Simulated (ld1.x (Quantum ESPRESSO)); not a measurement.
# An ultrasoft potential for Ge, from input to tests, part 2 of 2

Do these settings give a usable potential? It is generated, then checked for transferability, scattering, ghosts and hardness.

ld1.x (Quantum ESPRESSO) 7.5; PBE, scalar-relativistic. Step numbers count through all parts.

## Step 3: Configuration tests

File Ge.test.in:

```
 &input
   title='Ge', zed=32., rel=1, dft='PBE', iswitch=2,
   config='[Ar] 3d10 4s2 4p2 4f-2'
 /
 &test
   file_pseudo='Ge.UPF', nconf=8,
   configts(1)='3d10 4s2 4p2',
   configts(2)='3d10 4s2 4p1',
   configts(3)='3d10 4s2 4p0',
   configts(4)='3d10 4s1 4p0',
   configts(5)='3d10 4s2 4p2.3',
   configts(6)='3d10 4s0 4p0',
   configts(7)='3d10 4s1 4p2',
   configts(8)='3d10 4s0 4p4'
 /
```

On the command line:

```bash
$ ld1.x < Ge.test.in > Ge.test.out
```

Ge.test.out, the pseudopotential blocks, each with the warnings that came before it:

```text
     ---------------------- Testing the pseudopotential ----------------------

     Ge
     scalar relativistic calculation

     atomic number is 32.00   valence charge is 14.00
     dft =PBE   lsd =0 sic =0 latt =0  beta=0.20 tr2=1.0E-14
     mesh =1207 r(mesh) = 100.41023 xmin = -7.00 dx = 0.01250

     n l     nl             e AE (Ry)        e PS (Ry)    De AE-PS (Ry)
     3 2     3D   1(10.00)       -2.15431       -2.15431       -0.00000
     1 0     4S   1( 2.00)       -0.86222       -0.86222        0.00000
     2 1     4P   1( 2.00)       -0.28630       -0.28630        0.00000

     eps = 1.5E-15  iter =  3

     Etot =   -4197.669992 Ry,   -2098.834996 Ha,  -57112.209742 eV
     Etotps =  -203.317462 Ry,    -101.658731 Ha,   -2766.274995 eV

     Ekin =      89.305638 Ry,      44.652819 Ha,    1215.065109 eV
     Encl =    -365.853588 Ry,    -182.926794 Ha,   -4977.691644 eV
     Ehrt =     170.475713 Ry,      85.237856 Ha,    2319.440234 eV
     Ecxc =     -43.875687 Ry,     -21.937843 Ha,    -596.959129 eV
     (Ecc =     -13.161202 Ry,      -6.580601 Ha,    -179.067275 eV)
     Epseu=     -53.369539 Ry,     -26.684769 Ha,    -726.129564 eV

     ---------------------- End of pseudopotential test ----------------------

     ---------------------- Testing the pseudopotential ----------------------

     Ge
     scalar relativistic calculation

     atomic number is 32.00   valence charge is 14.00
     dft =PBE   lsd =0 sic =0 latt =0  beta=0.20 tr2=1.0E-14
     mesh =1207 r(mesh) = 100.41023 xmin = -7.00 dx = 0.01250

     n l     nl             e AE (Ry)        e PS (Ry)    De AE-PS (Ry)
     3 2     3D   1(10.00)       -2.81637       -2.81607       -0.00029
     1 0     4S   1( 2.00)       -1.45956       -1.45959        0.00002
     2 1     4P   1( 1.00)       -0.82628       -0.82629        0.00001

     eps = 5.6E-15  iter = 17

     Etot =   -4197.122869 Ry,   -2098.561434 Ha,  -57104.765750 eV
     Etotps =  -202.770265 Ry,    -101.385132 Ha,   -2758.829996 eV
     dEtot_ae =       0.547123 Ry
     dEtot_ps =       0.547197 Ry,   Delta E=      -0.000074 Ry

     Ekin =      88.905750 Ry,      44.452875 Ha,    1209.624358 eV
     Encl =    -356.544454 Ry,    -178.272227 Ha,   -4851.034427 eV
     Ehrt =     161.725337 Ry,      80.862669 Ha,    2200.385308 eV
     Ecxc =     -43.438938 Ry,     -21.719469 Ha,    -591.016855 eV
     (Ecc =     -13.161202 Ry,      -6.580601 Ha,    -179.067275 eV)
     Epseu=     -53.417961 Ry,     -26.708980 Ha,    -726.788380 eV

     ---------------------- End of pseudopotential test ----------------------

     ---------------------- Testing the pseudopotential ----------------------

     Ge
     scalar relativistic calculation

     atomic number is 32.00   valence charge is 14.00
     dft =PBE   lsd =0 sic =0 latt =0  beta=0.20 tr2=1.0E-14
     mesh =1207 r(mesh) = 100.41023 xmin = -7.00 dx = 0.01250

     n l     nl             e AE (Ry)        e PS (Ry)    De AE-PS (Ry)
     3 2     3D   1(10.00)       -3.61570       -3.61547       -0.00023
     1 0     4S   1( 2.00)       -2.14976       -2.14994        0.00018
     2 1     4P   1( 0.00)       -1.45571       -1.45580        0.00009

     eps = 4.4E-15  iter =  9

     Etot =   -4195.988126 Ry,   -2097.994063 Ha,  -57089.326796 eV
     Etotps =  -201.635329 Ry,    -100.817665 Ha,   -2743.388409 eV
     dEtot_ae =       1.681865 Ry
     dEtot_ps =       1.682133 Ry,   Delta E=      -0.000268 Ry

     Ekin =      88.231717 Ry,      44.115858 Ha,    1200.453662 eV
     Encl =    -345.248030 Ry,    -172.624015 Ha,   -4697.338751 eV
     Ehrt =     151.882647 Ry,      75.941324 Ha,    2066.468686 eV
     Ecxc =     -42.928518 Ry,     -21.464259 Ha,    -584.072236 eV
     (Ecc =     -13.161202 Ry,      -6.580601 Ha,    -179.067275 eV)
     Epseu=     -53.573145 Ry,     -26.786572 Ha,    -728.899770 eV

     ---------------------- End of pseudopotential test ----------------------

     Warning: n=3, l=2 expected 0 nodes, found 1
     ---------------------- Testing the pseudopotential ----------------------

     Ge
     scalar relativistic calculation

     atomic number is 32.00   valence charge is 14.00
     dft =PBE   lsd =0 sic =0 latt =0  beta=0.20 tr2=1.0E-14
     mesh =1207 r(mesh) = 100.41023 xmin = -7.00 dx = 0.01250

     n l     nl             e AE (Ry)        e PS (Ry)    De AE-PS (Ry)
     3 2     3D   1(10.00)       -4.63739       -4.64028        0.00289
     1 0     4S   1( 1.00)       -2.97339       -2.97455        0.00115
     2 1     4P   1( 0.00)       -2.20993       -2.21070        0.00076

     eps = 3.1E-15  iter =  7

     Etot =   -4193.431031 Ry,   -2096.715516 Ha,  -57054.535744 eV
     Etotps =  -199.077350 Ry,     -99.538675 Ha,   -2708.585330 eV
     dEtot_ae =       4.238961 Ry
     dEtot_ps =       4.240112 Ry,   Delta E=      -0.001152 Ry

     Ekin =      88.078296 Ry,      44.039148 Ha,    1198.366270 eV
     Encl =    -330.612661 Ry,    -165.306330 Ha,   -4498.214404 eV
     Ehrt =     140.207661 Ry,      70.103831 Ha,    1907.622409 eV
     Ecxc =     -42.270565 Ry,     -21.135283 Ha,    -575.120339 eV
     (Ecc =     -13.161202 Ry,      -6.580601 Ha,    -179.067275 eV)
     Epseu=     -54.480081 Ry,     -27.240041 Ha,    -741.239265 eV

     ---------------------- End of pseudopotential test ----------------------

     ---------------------- Testing the pseudopotential ----------------------

     Ge
     scalar relativistic calculation

     atomic number is 32.00   valence charge is 14.00
     dft =PBE   lsd =0 sic =0 latt =0  beta=0.20 tr2=1.0E-14
     mesh =1207 r(mesh) = 100.41023 xmin = -7.00 dx = 0.01250

     n l     nl             e AE (Ry)        e PS (Ry)    De AE-PS (Ry)
     3 2     3D   1(10.00)       -1.99138       -1.99146        0.00008
     1 0     4S   1( 2.00)       -0.70960       -0.70960        0.00000
     2 1     4P   1( 2.30)       -0.14906       -0.14906        0.00000

     eps = 1.5E-15  iter = 11

     Etot =   -4197.734933 Ry,   -2098.867466 Ha,  -57113.093307 eV
     Etotps =  -203.382407 Ry,    -101.691203 Ha,   -2767.158616 eV
     dEtot_ae =      -0.064941 Ry
     dEtot_ps =      -0.064945 Ry,   Delta E=       0.000004 Ry

     Ekin =      89.370234 Ry,      44.685117 Ha,    1215.943978 eV
     Encl =    -368.137489 Ry,    -184.068745 Ha,   -5008.765703 eV
     Ehrt =     172.737254 Ry,      86.368627 Ha,    2350.210068 eV
     Ecxc =     -43.981728 Ry,     -21.990864 Ha,    -598.401892 eV
     (Ecc =     -13.161202 Ry,      -6.580601 Ha,    -179.067275 eV)
     Epseu=     -53.370678 Ry,     -26.685339 Ha,    -726.145067 eV

     ---------------------- End of pseudopotential test ----------------------

     ---------------------- Testing the pseudopotential ----------------------

     Ge
     scalar relativistic calculation

     atomic number is 32.00   valence charge is 14.00
     dft =PBE   lsd =0 sic =0 latt =0  beta=0.20 tr2=1.0E-14
     mesh =1207 r(mesh) = 100.41023 xmin = -7.00 dx = 0.01250

     n l     nl             e AE (Ry)        e PS (Ry)    De AE-PS (Ry)
     3 2     3D   1(10.00)       -5.73553       -5.74558        0.01006  !
     1 0     4S   1( 0.00)       -3.84393       -3.84686        0.00293
     2 1     4P   1( 0.00)       -3.00875       -3.01120        0.00245

     eps = 3.1E-17  iter =  7

     Etot =   -4190.024885 Ry,   -2095.012443 Ha,  -57008.192764 eV
     Etotps =  -195.668873 Ry,     -97.834437 Ha,   -2662.210643 eV
     dEtot_ae =       7.645107 Ry
     dEtot_ps =       7.648589 Ry,   Delta E=      -0.003482 Ry

     Ekin =      87.829989 Ry,      43.914995 Ha,    1194.987879 eV
     Encl =    -314.800999 Ry,    -157.400500 Ha,   -4283.085789 eV
     Ehrt =     128.559928 Ry,      64.279964 Ha,    1749.146925 eV
     Ecxc =     -41.614934 Ry,     -20.807467 Ha,    -566.200028 eV
     (Ecc =     -13.161202 Ry,      -6.580601 Ha,    -179.067275 eV)
     Epseu=     -55.642856 Ry,     -27.821428 Ha,    -757.059630 eV

     ---------------------- End of pseudopotential test ----------------------

     ---------------------- Testing the pseudopotential ----------------------

     Ge
     scalar relativistic calculation

     atomic number is 32.00   valence charge is 14.00
     dft =PBE   lsd =0 sic =0 latt =0  beta=0.20 tr2=1.0E-14
     mesh =1207 r(mesh) = 100.41023 xmin = -7.00 dx = 0.01250

     n l     nl             e AE (Ry)        e PS (Ry)    De AE-PS (Ry)
     3 2     3D   1(10.00)       -2.94373       -2.94420        0.00047
     1 0     4S   1( 1.00)       -1.53157       -1.53181        0.00023
     2 1     4P   1( 2.00)       -0.88375       -0.88380        0.00005

     eps = 3.8E-15  iter = 15

     Etot =   -4196.482228 Ry,   -2098.241114 Ha,  -57096.049396 eV
     Etotps =  -202.129478 Ry,    -101.064739 Ha,   -2750.111646 eV
     dEtot_ae =       1.187763 Ry
     dEtot_ps =       1.187984 Ry,   Delta E=      -0.000221 Ry

     Ekin =      89.559656 Ry,      44.779828 Ha,    1218.521200 eV
     Encl =    -354.629800 Ry,    -177.314900 Ha,   -4824.984234 eV
     Ehrt =     160.215667 Ry,      80.107834 Ha,    2179.845199 eV
     Ecxc =     -43.326986 Ry,     -21.663493 Ha,    -589.493682 eV
     (Ecc =     -13.161202 Ry,      -6.580601 Ha,    -179.067275 eV)
     Epseu=     -53.948014 Ry,     -26.974007 Ha,    -734.000129 eV

     ---------------------- End of pseudopotential test ----------------------

     ---------------------- Testing the pseudopotential ----------------------

     Ge
     scalar relativistic calculation

     atomic number is 32.00   valence charge is 14.00
     dft =PBE   lsd =0 sic =0 latt =0  beta=0.20 tr2=1.0E-14
     mesh =1207 r(mesh) = 100.41023 xmin = -7.00 dx = 0.01250

     n l     nl             e AE (Ry)        e PS (Ry)    De AE-PS (Ry)
     3 2     3D   1(10.00)       -2.40106       -2.40194        0.00088
     1 0     4S   1( 0.00)       -0.99555       -0.99583        0.00029
     2 1     4P   1( 4.00)       -0.38263       -0.38267        0.00004

     eps = 6.6E-15  iter =  9

     Etot =   -4196.479660 Ry,   -2098.239830 Ha,  -57096.014458 eV
     Etotps =  -202.126767 Ry,    -101.063383 Ha,   -2750.074759 eV
     dEtot_ae =       1.190331 Ry
     dEtot_ps =       1.190695 Ry,   Delta E=      -0.000364 Ry

     Ekin =      90.567653 Ry,      45.283827 Ha,    1232.235700 eV
     Encl =    -362.148555 Ry,    -181.074278 Ha,   -4927.282105 eV
     Ehrt =     167.518205 Ry,      83.759103 Ha,    2279.201293 eV
     Ecxc =     -43.685268 Ry,     -21.842634 Ha,    -594.368352 eV
     (Ecc =     -13.161202 Ry,      -6.580601 Ha,    -179.067275 eV)
     Epseu=     -54.378802 Ry,     -27.189401 Ha,    -739.861295 eV

     ---------------------- End of pseudopotential test ----------------------
```

Excitation and ionisation energies from 3d10 4s2 4p2, with the error of the potential. A star marks tests that logged a warning. The frozen-core shift comes from a second all-electron run, not shown, with the core orbitals held at their reference shape; it is that run's ΔE less the relaxed one.

```csv
valence configuration,charge,ΔE all-electron (eV),error AE − PS (meV),frozen-core shift (meV)
3d10 4s2 4p1,+1,7.444,-1.0,+0.8
3d10 4s2 4p0,+2,22.883,-3.6,+2.9
3d10 4s1 4p0 *,+3,57.674,-16,+11
3d10 4s2 4p2.3,-0.3,-0.884,+0.1,0.0
3d10 4s0 4p0,+4,104.017,-47,+30
3d10 4s1 4p2,+1,16.160,-3.0,+1.8
3d10 4s0 4p4,0,16.195,-5.0,+2.3
```

## Step 4: Logarithmic derivatives

Taken from the files of the generation run. The phase is arctan(r·u′/u) with u = r·R, unwrapped, with energies in Ry. A pole is an energy at which the radial function vanishes at the test radius. The pseudo phase is shifted by a multiple of π to meet the all-electron one at the reference energy. Levels narrower than the energy grid can be missing from the poles. The last column is the largest difference on the grid between −1 and +1 Ry.

| channel | radius (bohr) | reference (Ry) | poles AE | poles PS | window around the reference with phases within 0.05 rad (Ry) | largest difference near zero (rad) |
| --- | --- | --- | --- | --- | --- | --- |
| s | 2.87 | -0.86 | -0.29 | -0.29 | the whole range | 0.000 |
| p | 2.87 | -0.29 | 0.72 | 0.72 | below 3.0 | 0.000 |
| d | 2.87 | -2.15 | -2.14, 2.49 | -2.14, 2.55 | below 4.1 | 0.022 |
| f | 2.87 | 0.45 | 3.88 | 3.96 | the whole range | 0.000 |

Phases (rad) along the scan:

```
E (Ry)    d AE    d PS    s AE    s PS
 -4.00   1.398   1.398   1.373   1.373
 -3.52   1.387   1.387   1.355   1.355
 -3.04   1.372   1.372   1.329   1.329
 -2.56   1.351   1.351   1.291   1.291
 -2.08  -1.759  -1.759   1.223   1.223
 -1.60  -1.825  -1.825   1.054   1.054
 -1.12  -1.868  -1.868   0.046   0.046
 -0.64  -1.935  -1.935  -1.382  -1.382
 -0.16  -2.059  -2.059  -1.611  -1.611
  0.32  -2.377  -2.373  -1.718  -1.718
  0.80  -3.424  -3.403  -1.813  -1.813
  1.28  -4.291  -4.278  -1.947  -1.948
  1.76  -4.552  -4.544  -2.237  -2.239
  2.24  -4.670  -4.662  -3.124  -3.131
  2.72  -4.747  -4.737  -4.089  -4.093
  3.20  -4.813  -4.798  -4.403  -4.406
  3.68  -4.888  -4.863  -4.533  -4.535
  4.16  -5.005  -4.951  -4.604  -4.607
  4.64  -5.280  -5.110  -4.652  -4.654
```

## Step 5: Cutoff and ghost test in a Bessel basis

This step uses the generator's waves and projectors in a separate script. Basis: spherical Bessel functions vanishing at 20 bohr, q² up to the cutoff; potential fixed at the reference.

All-electron valence levels (Ry): 4s -0.8622, 4p -0.2863, 3d -2.1543. The lowest levels of each channel (Ry) by cutoff; the last column sums, over occupied levels, occupation times the distance from the level at 400 Ry. A positive value at high cutoff is not a bound level.

```
cutoff (Ry)     s #1     p #1     d #1    f #1  Σ f·Δε (mRy)
          8  -0.8198  -0.2845   0.0525  0.1080       22157.8
         18  -0.8617  -0.2865   0.0380  0.1080       21924.8
         30  -0.8621  -0.2865  -0.2028  0.1080       19516.7
         50  -0.8624  -0.2865  -1.7051  0.1080        4492.9
         80  -0.8624  -0.2865  -2.1374  0.1080         170.0
        120  -0.8624  -0.2865  -2.1528  0.1080          15.7
        140  -0.8624  -0.2865  -2.1537  0.1080           6.3
        180  -0.8624  -0.2865  -2.1542  0.1080           1.7
        230  -0.8624  -0.2865  -2.1543  0.1080           0.6
        300  -0.8624  -0.2865  -2.1543  0.1080           0.2
        400  -0.8624  -0.2865  -2.1544  0.1080           0.0
```

The sum stays within 10 mRy from 140 Ry and within 1 mRy from 230 Ry. The sum leaves out empty levels, which can need more. Ghost test: no level below the all-electron spectrum of its channel (s, p, d, f tested).

## Step 6: What came out

What follows sums up all 2 parts.

| quantity | value |
| --- | --- |
| cutoffs for 10 and 1 mRy, occupied levels | 140 Ry and 230 Ry |
| bound ghosts | none found |
| largest test error (AE − PS) | -47 meV, for 3d10 4s0 4p0 |
| largest phase difference near zero energy, channels read | 0.022 rad |
| lowest eigenvalue of the overlap (Bessel basis) | 0.436 (s) |
| density cutoff estimated by the generator | 793 Ry |

What this shows: By total energies transferability is fair: the largest error is 47 meV on 104.0 eV, for 3d10 4s0 4p0. It counts as very hard, with 140 Ry needed at the looser tolerance. The slowest occupied level is 3d: taken alone it needs 140 Ry to come within 1 mRy, against 18 Ry for 4s. No bound ghost shows below the valence levels. Near zero energy the phases of the channels with partial waves agree within 0.022 rad.

The run behind this took 2.7 s of wall time on one thread of Arm Neoverse V1. The machine was shared with other jobs.
